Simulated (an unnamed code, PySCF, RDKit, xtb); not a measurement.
# C2HAlF−: from the formula to a structure, part 2 of 2

Only the formula C2HAlF− is given (charge -1). Aim: find the structure of lowest free energy at 298.15 K, then its properties.

xtb, the unnamed code and PySCF; isolated molecules. The steps go on from the part before.

### Step 12. Free energies and the winner

Energies in kcal/mol from c282; G adds the thermal terms to the CCSD(T)/def2-SVPD + MP2/def2-TZVPPD - MP2/def2-SVPD energy. The columns left of the relaxed level are at the tight-binding geometries.

```csv
label,SMILES,spin,GFN2-xTB,HF/STO-3G,r2SCAN-D4/def2-SVPD,PBE0-D3(BJ)/def2-SVPD,HF/def2-SVPD,MP2/def2-SVPD,CCSD(T)/def2-SVPD + MP2/def2-TZVPPD - MP2/def2-SVPD,G,share at equilibrium,T1
c282,[F][AlH]1[C][C]1 ‡,singlet,0.0,0.0,0.0,0.0,0.0,0.0,0.0,0.0,97.5 %,0.018
c777a,[CH][C][Al][F] ‡,singlet,7.5,10.5,4.0,-1.4,-0.2,2.3,0.9,2.2,2.5 %,0.017
c024,[C-]#[C][AlH][F],singlet,-4.3,-3.5,6.6,5.5,2.5,6.6,6.6,5.9,< 0.1 %,0.018
```

‡ marks the bonded skeleton alone, with all bonds drawn single: no Lewis structure was assigned that passes a check against the bond lengths.

Lowest found: c282, `[F][AlH]1[C][C]1` ‡, a singlet of point group Cs. Bond lengths: C1–C2 1.268 Å, C1–Al3 1.968 Å, C2–Al3 1.968 Å, Al3–F4 1.717 Å, Al3–H5 1.605 Å. Angles: C1–C2–Al3 71.2°, C2–C1–Al3 71.2°, C1–Al3–C2 37.6°, C1–Al3–F4 122.8°, C2–Al3–F4 122.8°, C1–Al3–H5 127.3°, C2–Al3–H5 127.3°, F4–Al3–H5 105.4°.

```xyz
5

C    -0.5535    1.4541    0.4224
C    -1.3043    0.5753   -0.0991
Al    0.4908   -0.1919    0.1509
F     1.6085   -0.3816   -1.1388
H     0.9494   -1.2477    1.2700
```

‡ marks the bonded skeleton alone, with all bonds drawn single: no Lewis structure was assigned that passes a check against the bond lengths.

### Step 13. Density, orbitals and dipole (PBE0/def2-TZVPD)

File input.yaml:

```yaml
crystal:
  periodic: [false, false, false]
  atoms:
    - {symbol: C, position_ang: [-0.553509, 1.454055, 0.422445]}
    - {symbol: C, position_ang: [-1.304330, 0.575267, -0.099083]}
    - {symbol: Al, position_ang: [0.490823, -0.191881, 0.150885]}
    - {symbol: F, position_ang: [1.608534, -0.381641, -1.138787]}
    - {symbol: H, position_ang: [0.949392, -1.247730, 1.270030]}
basis:
  gaussian:
    orbitals: def2-TZVPD
total_charge: -1
hamiltonian:
  xc: {name: PBE0}
output:
  forces: true
  orbitals: {seedname: orbitals}
```

Command:

```
$ dft run input.yaml --threads 1 --pin off --max-ram 2610MiB --events-out events.jsonl --progress --plain --runs-dir runs
```

What it wrote, shortened:

```text
Warning: RAYON_NUM_THREADS=1 ignored (pool sized by the plan → 1); use --threads N
Functional definition: PBE0
  name "PBE0"
[...]
890 factors; their error is unknown
[...]
mean field -11398.61446989 eV, -418.8913555102 hartree, gradient 3.5e-5 eV, S^2 0.000000; 0 other end points of the search recorded, 0 dependent functions left out
[...]
reference -11398.61450793 eV, -418.8913569079 hartree; 18, 18 occupied and 148, 148 virtual orbitals, 890 factors
Total energy: -11398.61450793 eV, -418.8913569079 hartree
Atom 0 at    -0.553509     1.454055     0.422445 Å, force    -0.341346    -0.469123    -0.260448 eV/Å
Atom 1 at    -1.304330     0.575267    -0.099083 Å, force     0.409865     0.410074     0.261415 eV/Å
Atom 2 at     0.490823    -0.191881     0.150885 Å, force     0.350458    -0.011934    -0.484812 eV/Å
Atom 3 at     1.608534    -0.381641    -1.138787 Å, force    -0.418988     0.069432     0.486433 eV/Å
Atom 4 at     0.949392    -1.247730     1.270030 Å, force     0.000010     0.001550    -0.002588 eV/Å
Dipole moment:     0.563165    -0.423752    -0.096660 e Å
```

Wall time 5.7 s (1 thread of Arm Neoverse V1, shared host).

### Step 14. Frequencies after a tight-binding relaxation (GFN2-xTB)

File start.xyz:

```xyz
5
c282
C     -0.553509     1.454055     0.422445
C     -1.304330     0.575267    -0.099083
Al     0.490823    -0.191881     0.150885
F      1.608534    -0.381641    -1.138787
H      0.949392    -1.247730     1.270030
```

Command:

```
$ xtb start.xyz --gfn 2 --ohess tight --chrg -1
```

What it wrote, shortened:

```text
* xtb version 6.7.1
[...]
          :  # basis functions                  23          :
[...]
          :  # electrons                        20          :
[...]
          :  Hamiltonian                  GFN2-xTB          :
[...]
          :  net charge                         -1          :
          :  unpaired electrons                  0          :
[...]
   *** convergence criteria satisfied after 14 iterations ***
[...]
   *** GEOMETRY OPTIMIZATION CONVERGED AFTER 7 ITERATIONS ***
[...]
   *** convergence criteria satisfied after 3 iterations ***
[...]
         ::                     SUMMARY                     ::
         :::::::::::::::::::::::::::::::::::::::::::::::::::::
         :: total energy             -10.733956491605 Eh    ::
         :: gradient norm              0.000135275645 Eh/a0 ::
         :: HOMO-LUMO gap              2.598614316095 eV    ::
         ::.................................................::
         :: SCC energy               -10.826224115152 Eh    ::
         :: -> isotropic ES            0.163249679180 Eh    ::
         :: -> anisotropic ES          0.009623081180 Eh    ::
         :: -> anisotropic XC          0.000564490781 Eh    ::
         :: -> dispersion             -0.002988599487 Eh    ::
         :: repulsion energy           0.092267623548 Eh    ::
         :: add. restraining           0.000000000000 Eh    ::
         :: total charge              -1.000000000000 e     ::
         :::::::::::::::::::::::::::::::::::::::::::::::::::::
[...]
        10        2.0000           -0.0839290              -2.2838 (HOMO)
        11                          0.0115683               0.3148 (LUMO)
[...]
     #   Z          covCN         q      C6AA      α(0)
     1   6          1.821    -0.313    40.912    10.335
     2   6          1.821    -0.313    40.912    10.335
     3  13          3.215     0.268    95.634    19.928
     4   9          0.671    -0.366    13.125     4.277
     5   1          0.864    -0.276    18.871     6.804
[...]
          | TOTAL ENERGY              -10.733956491536 Eh   |
          | TOTAL ENTHALPY            -10.713632189513 Eh   |
          | TOTAL FREE ENERGY         -10.747175736697 Eh   |
          | GRADIENT NORM               0.000135268005 Eh/α |
[...]
```

### Step 15. Electronic excitations (TD-PBE0/def2-SVPD)

An in-house driver calls PySCF's response routines at TD-PBE0/def2-SVPD; it has no typed input.

What it wrote:

```text
coarse grid: 5504 points
cycle   1  E = -418.4397716335  dE =  1.479e-01  |g| = 6.671e-01  |ddm| = 2.818e+00
cycle   2  E = -418.3175112521  dE =  1.223e-01  |g| = 1.063e+00  |ddm| = 2.232e+00
cycle   3  E = -418.5464664616  dE = -2.290e-01  |g| = 7.515e-02  |ddm| = 1.245e+00
cycle   4  E = -418.5475772255  dE = -1.111e-03  |g| = 3.556e-02  |ddm| = 1.457e-01
cycle   5  E = -418.5479210531  dE = -3.438e-04  |g| = 6.584e-03  |ddm| = 6.071e-02
cycle   6  E = -418.5479365214  dE = -1.547e-05  |g| = 1.027e-03  |ddm| = 1.247e-02
cycle   7  E = -418.5479368698  dE = -3.484e-07  |g| = 1.525e-04  |ddm| = 2.000e-03
final grid: 51288 points
cycle   8  E = -418.6067491751  dE = -7.940e-06  |g| = 2.957e-03  |ddm| = 1.484e-02
cycle   9  E = -418.6067478571  dE =  1.318e-06  |g| = 3.539e-03  |ddm| = 1.193e-02
cycle  10  E = -418.6067522602  dE = -4.403e-06  |g| = 2.087e-04  |ddm| = 6.225e-03
cycle  11  E = -418.6067522683  dE = -8.041e-09  |g| = 1.305e-04  |ddm| = 3.362e-04
cycle  12  E = -418.6067522718  dE = -3.507e-09  |g| = 5.467e-05  |ddm| = 1.751e-04
cycle  13  E = -418.6067522726  dE = -8.044e-10  |g| = 1.386e-05  |ddm| = 7.388e-05
converged SCF energy = -418.6067522726

Static polarisability (au): isotropic 54.744, principal 47.741 55.073 61.419

Singlet excitations
state   eV       nm        f      main configurations
  1   4.1129    301.5   0.00311   H->L 0.95
  2   4.5830    270.5   0.00003   H-1->L 0.93
  3   5.1426    241.1   0.00127   H->L+1 0.99
  4   5.8997    210.2   0.00236   H-2->L 0.84
  5   5.9468    208.5   0.02590   H-1->L+1 0.98
  6   5.9932    206.9   0.01065   H->L+3 0.85
  7   6.0124    206.2   0.01795   H->L+2 0.97
  8   6.5093    190.5   0.05228   H->L+5 0.91

Triplet excitations (Tamm-Dancoff, eV): 3.0872 4.1411 4.9035
```

The roots found:

| excited state | energy (eV) | strength |
| --- | --- | --- |
| 1 | 4.113 | 0.0031 |
| 2 | 4.583 | 0.0000 |
| 3 | 5.143 | 0.0013 |
| 4 | 5.900 | 0.0024 |
| 5 | 5.947 | 0.0259 |
| 6 | 5.993 | 0.0106 |
| 7 | 6.012 | 0.0180 |
| 8 | 6.509 | 0.0523 |

### Step 16. NMR shieldings (GIAO PBE0/pcSseg-1)

An in-house driver calls PySCF's response routines at GIAO PBE0/pcSseg-1; it has no typed input.

What it wrote:

```text
coarse grid: 5504 points
cycle   1  E = -418.6369094799  dE =  1.783e-01  |g| = 7.218e-01  |ddm| = 2.221e+00
cycle   2  E = -418.5321134144  dE =  1.048e-01  |g| = 1.090e+00  |ddm| = 1.691e+00
cycle   3  E = -418.7492298439  dE = -2.171e-01  |g| = 7.805e-02  |ddm| = 9.397e-01
cycle   4  E = -418.7504386359  dE = -1.209e-03  |g| = 3.403e-02  |ddm| = 1.068e-01
cycle   5  E = -418.7507084144  dE = -2.698e-04  |g| = 7.348e-03  |ddm| = 4.287e-02
cycle   6  E = -418.7507259834  dE = -1.757e-05  |g| = 1.116e-03  |ddm| = 1.035e-02
cycle   7  E = -418.7507262987  dE = -3.153e-07  |g| = 1.865e-04  |ddm| = 1.322e-03
final grid: 51288 points
cycle   8  E = -418.7803052777  dE = -1.307e-05  |g| = 3.244e-03  |ddm| = 1.258e-02
cycle   9  E = -418.7803043015  dE =  9.762e-07  |g| = 3.670e-03  |ddm| = 8.957e-03
cycle  10  E = -418.7803083872  dE = -4.086e-06  |g| = 3.083e-04  |ddm| = 4.569e-03
cycle  11  E = -418.7803083984  dE = -1.116e-08  |g| = 2.003e-04  |ddm| = 3.743e-04
cycle  12  E = -418.7803084079  dE = -9.518e-09  |g| = 6.357e-05  |ddm| = 1.901e-04
cycle  13  E = -418.7803084089  dE = -1.036e-09  |g| = 1.147e-05  |ddm| = 6.015e-05
cycle  14  E = -418.7803084089  dE = -1.944e-11  |g| = 5.050e-06  |ddm| = 9.267e-06
converged SCF energy = -418.7803084089

GIAO shielding tensors (ppm)
atom      isotropic    diamagn.    paramagn.     s11        s22        s33       span
  0 C      -51.422     270.355    -321.777   -248.225   -148.022    241.980    490.205
  1 C      -51.426     268.795    -320.221   -248.224   -148.033    241.979    490.203
  2 Al     389.220     796.382    -407.162    221.396    379.128    567.135    345.739
  3 F      267.443     473.769    -206.326    156.648    318.052    327.630    170.982
  4 H       26.657      29.913      -3.256     23.313     24.560     32.098      8.785
```

Isotropic shieldings (absolute, not shifts):

| atoms | shielding (ppm) |
| --- | --- |
| C1 | -51.4 |
| C2 | -51.4 |
| Al3 | 389.2 |
| F4 | 267.4 |
| H5 | 26.66 |

### Step 17. One electron fewer at the same geometry (PBE0/def2-TZVPD)

input.yaml: that of step 13 with these lines changed.

```diff
@@ -1 +1,3 @@
+basis:
+  gaussian: {orbitals: def2-TZVPD}
 crystal:
@@ -8,10 +10,3 @@
     - {symbol: H, position_ang: [0.949392, -1.247730, 1.270030]}
-basis:
-  gaussian:
-    orbitals: def2-TZVPD
-total_charge: -1
-hamiltonian:
-  xc: {name: PBE0}
-output:
-  forces: true
-  orbitals: {seedname: orbitals}
+magnetization: {spin_polarized: true, initial_magnetization: 1}
+hamiltonian: {xc: pbe0}
```

Command:

```
$ dft run input.yaml --threads 1 --pin off --max-ram 2610MiB --events-out events.jsonl --progress --plain --runs-dir runs
```

What it wrote:

```text
Warning: RAYON_NUM_THREADS=1 ignored (pool sized by the plan → 1); use --threads N
[... 2 set-up lines as earlier in the session ...]
  parameter a = 0.25
  parameter kappa = 0.804
  parameter beta = 0.06672455060314922
  exchange = (1 - a)*pbe_x(kappa = kappa, mu = beta*pi^2/3) + a*exact_x
  correlation = pbe_c(beta = beta)
890 factors; their error is unknown
mean field evaluation 1: about -11387.8988 eV, gradient 3.8e1 eV
mean field evaluation 2: about -11380.0181 eV, gradient 5.9e1 eV
mean field evaluation 4: about -11394.5727 eV, gradient 4.4e0 eV
mean field evaluation 8: about -11394.6978 eV, gradient 3.9e-1 eV
mean field evaluation 16: about -11394.7298 eV, gradient 5.0e-3 eV
mean field evaluation 32: about -11394.7204 eV, gradient 9.0e-1 eV
mean field -11394.72979382 eV, -418.7485962976 hartree, gradient 3.4e-5 eV, S^2 0.770411; 2 other end points of the search recorded, 0 dependent functions left out
reference -11394.72983095 eV, -418.7485976623 hartree; 18, 17 occupied and 148, 149 virtual orbitals, 890 factors
Total energy: -11394.72983095 eV, -418.7485976623 hartree
```

It took 15 s on 1 thread of Arm Neoverse V1, shared host.

Difference from the parent: 3.88 eV.

### Step 18. The triplet at the same geometry (PBE0/def2-TZVPD)

input.yaml: that of step 17 with these lines changed.

```diff
@@ -1,3 +1,4 @@
 basis:
-  gaussian: {orbitals: def2-TZVPD}
+  gaussian:
+    orbitals: def2-TZVPD
 crystal:
@@ -10,3 +11,7 @@
     - {symbol: H, position_ang: [0.949392, -1.247730, 1.270030]}
-magnetization: {spin_polarized: true, initial_magnetization: 1}
-hamiltonian: {xc: pbe0}
+total_charge: -1
+magnetization:
+  spin_polarized: true
+  initial_magnetization: 2
+hamiltonian:
+  xc: {name: PBE0}
```

Command:

```
$ dft run input.yaml --threads 1 --pin off --max-ram 2610MiB --events-out events.jsonl --progress --plain --runs-dir runs
```

What it wrote, shortened:

```text
Warning: RAYON_NUM_THREADS=1 ignored (pool sized by the plan → 1); use --threads N
[... 7 set-up lines as earlier in the session ...]
890 factors; their error is unknown
mean field evaluation 1: about -11376.2524 eV, gradient 5.3e1 eV
mean field evaluation 2: about -11187.6647 eV, gradient 1.5e2 eV
mean field evaluation 4: about -11390.7307 eV, gradient 2.6e1 eV
mean field evaluation 8: about -11395.5318 eV, gradient 2.8e-1 eV
mean field evaluation 16: about -11395.5617 eV, gradient 9.0e-3 eV
mean field evaluation 32: about -11394.8779 eV, gradient 4.6e0 eV
mean field -11395.56169353 eV, -418.7791680481 hartree, gradient 6.2e-6 eV, S^2 2.009672; 2 other end points of the search recorded, 0 dependent functions left out
reference -11395.56173225 eV, -418.7791694711 hartree; 19, 17 occupied and 147, 149 virtual orbitals, 890 factors
Total energy: -11395.56173225 eV, -418.7791694711 hartree
```

Wall time 14 s (1 thread of Arm Neoverse V1, shared host).

It lies 3.05 eV above the singlet.

### Step 19. Stability of the closed-shell solution (PBE0/def2-SVP)

File job.py:

```python
# [F][AlH-]1[C][C]1
from pyscf import gto, dft

system = gto.M(
    atom=[
    ('C', (-0.553509, 1.454055, 0.422445)),
    ('C', (-1.304330, 0.575267, -0.099083)),
    ('Al', (0.490823, -0.191881, 0.150885)),
    ('F', (1.608534, -0.381641, -1.138787)),
    ('H', (0.949392, -1.247730, 1.270030)),
],
    spin=0,
    verbose=3,
    charge=-1,
    basis='def2-svp',
    max_memory=1860,
)

mf = dft.RKS(system, xc='pbe0')
mf = mf.density_fit(auxbasis='def2-universal-jkfit')
mf.grids.level = 3
mf.max_cycle = 100
mf.kernel()
if not mf.converged:
    mf = mf.newton().run(mf.mo_coeff, mf.mo_occ)

energy = mf.e_tot
print('E = %.10f Eh' % energy)
mo_i, mo_e, stable_i, stable_e = mf.stability(internal=True, external=True, return_status=True)
print('stable: internal', stable_i, 'external', stable_e)
```

Command:

```
$ OMP_NUM_THREADS=1 python job.py
```

What it wrote:

```text
converged SCF energy = -418.584484452487
E = -418.5844844525 Eh
<class 'pyscf.df.df_jk.DFRKS'> wavefunction is stable in the internal stability analysis
<class 'pyscf.df.df_jk.DFRKS'> wavefunction is stable in the real -> complex stability analysis
<class 'pyscf.df.df_jk.DFRKS'> wavefunction is stable in the RHF/RKS -> UHF/UKS stability analysis
stable: internal True external True
```

### Step 20. What came out

This closing draws on all 2 parts.

```
                                                               quantity                                                                    value
                                                 lowest structure found                                          [F][AlH]1[C][C]1 ‡, singlet, Cs
                                                          next finalist                      [CH][C][Al][F] ‡, singlet, 2.2 kcal/mol higher in G
                              share at equilibrium, among the finalists                                                                   97.5 %
                                                                 funnel  27 starts, 13 minima at GFN2-xTB, 8 screening runs, 3 relaxed, 3 ranked
       harmonic wavenumbers, lowest and highest (PBE0-D3(BJ)/def2-SVPD)                                                        158 and 1891 cm⁻¹
                                    rotational constants, same geometry                                               0.6743, 0.1425, 0.136 cm⁻¹
                                          HOMO energy (PBE0/def2-TZVPD)                                                                 -1.84 eV
                                          LUMO energy (PBE0/def2-TZVPD)                                                                  3.49 eV
HOMO–LUMO gap (to an unbound level, set by the basis) (PBE0/def2-TZVPD)                                                                  5.33 eV
                                  lowest excitation (TD-PBE0/def2-SVPD)                                                      4.11 eV (f = 0.003)
                           strongest of the states computed, same level                                                      6.51 eV (f = 0.052)
                    lowest triplet excitation, same level, Tamm-Dancoff                                                                  3.09 eV
                                             vertical detachment energy                                                                  3.88 eV
                                          vertical triplet less singlet                                                                 +3.05 eV
```

**Reading.** `[F][AlH]1[C][C]1` ‡ comes out lowest. It came from a random start; the drawn patterns missed it. The margin, 2.2 kcal/mol, is modest. r2SCAN-D4/def2-SVPD and MP2/def2-SVPD already put its bonding pattern lowest among the structures in one piece; GFN2-xTB and HF/STO-3G favour the singlet [C-]#[C][AlH][F]; PBE0-D3(BJ)/def2-SVPD and HF/def2-SVPD favour the singlet [CH][C][Al][F] ‡. In an anion, excitations above the detachment energy lie in the continuum and hang on the basis, so they needn't be bound states. The search is not exhaustive (a finite list of starts, one conformer a finalist), so a lower isomer can't be ruled out.

‡ marks the bonded skeleton alone, with all bonds drawn single: no Lewis structure was assigned that passes a check against the bond lengths.
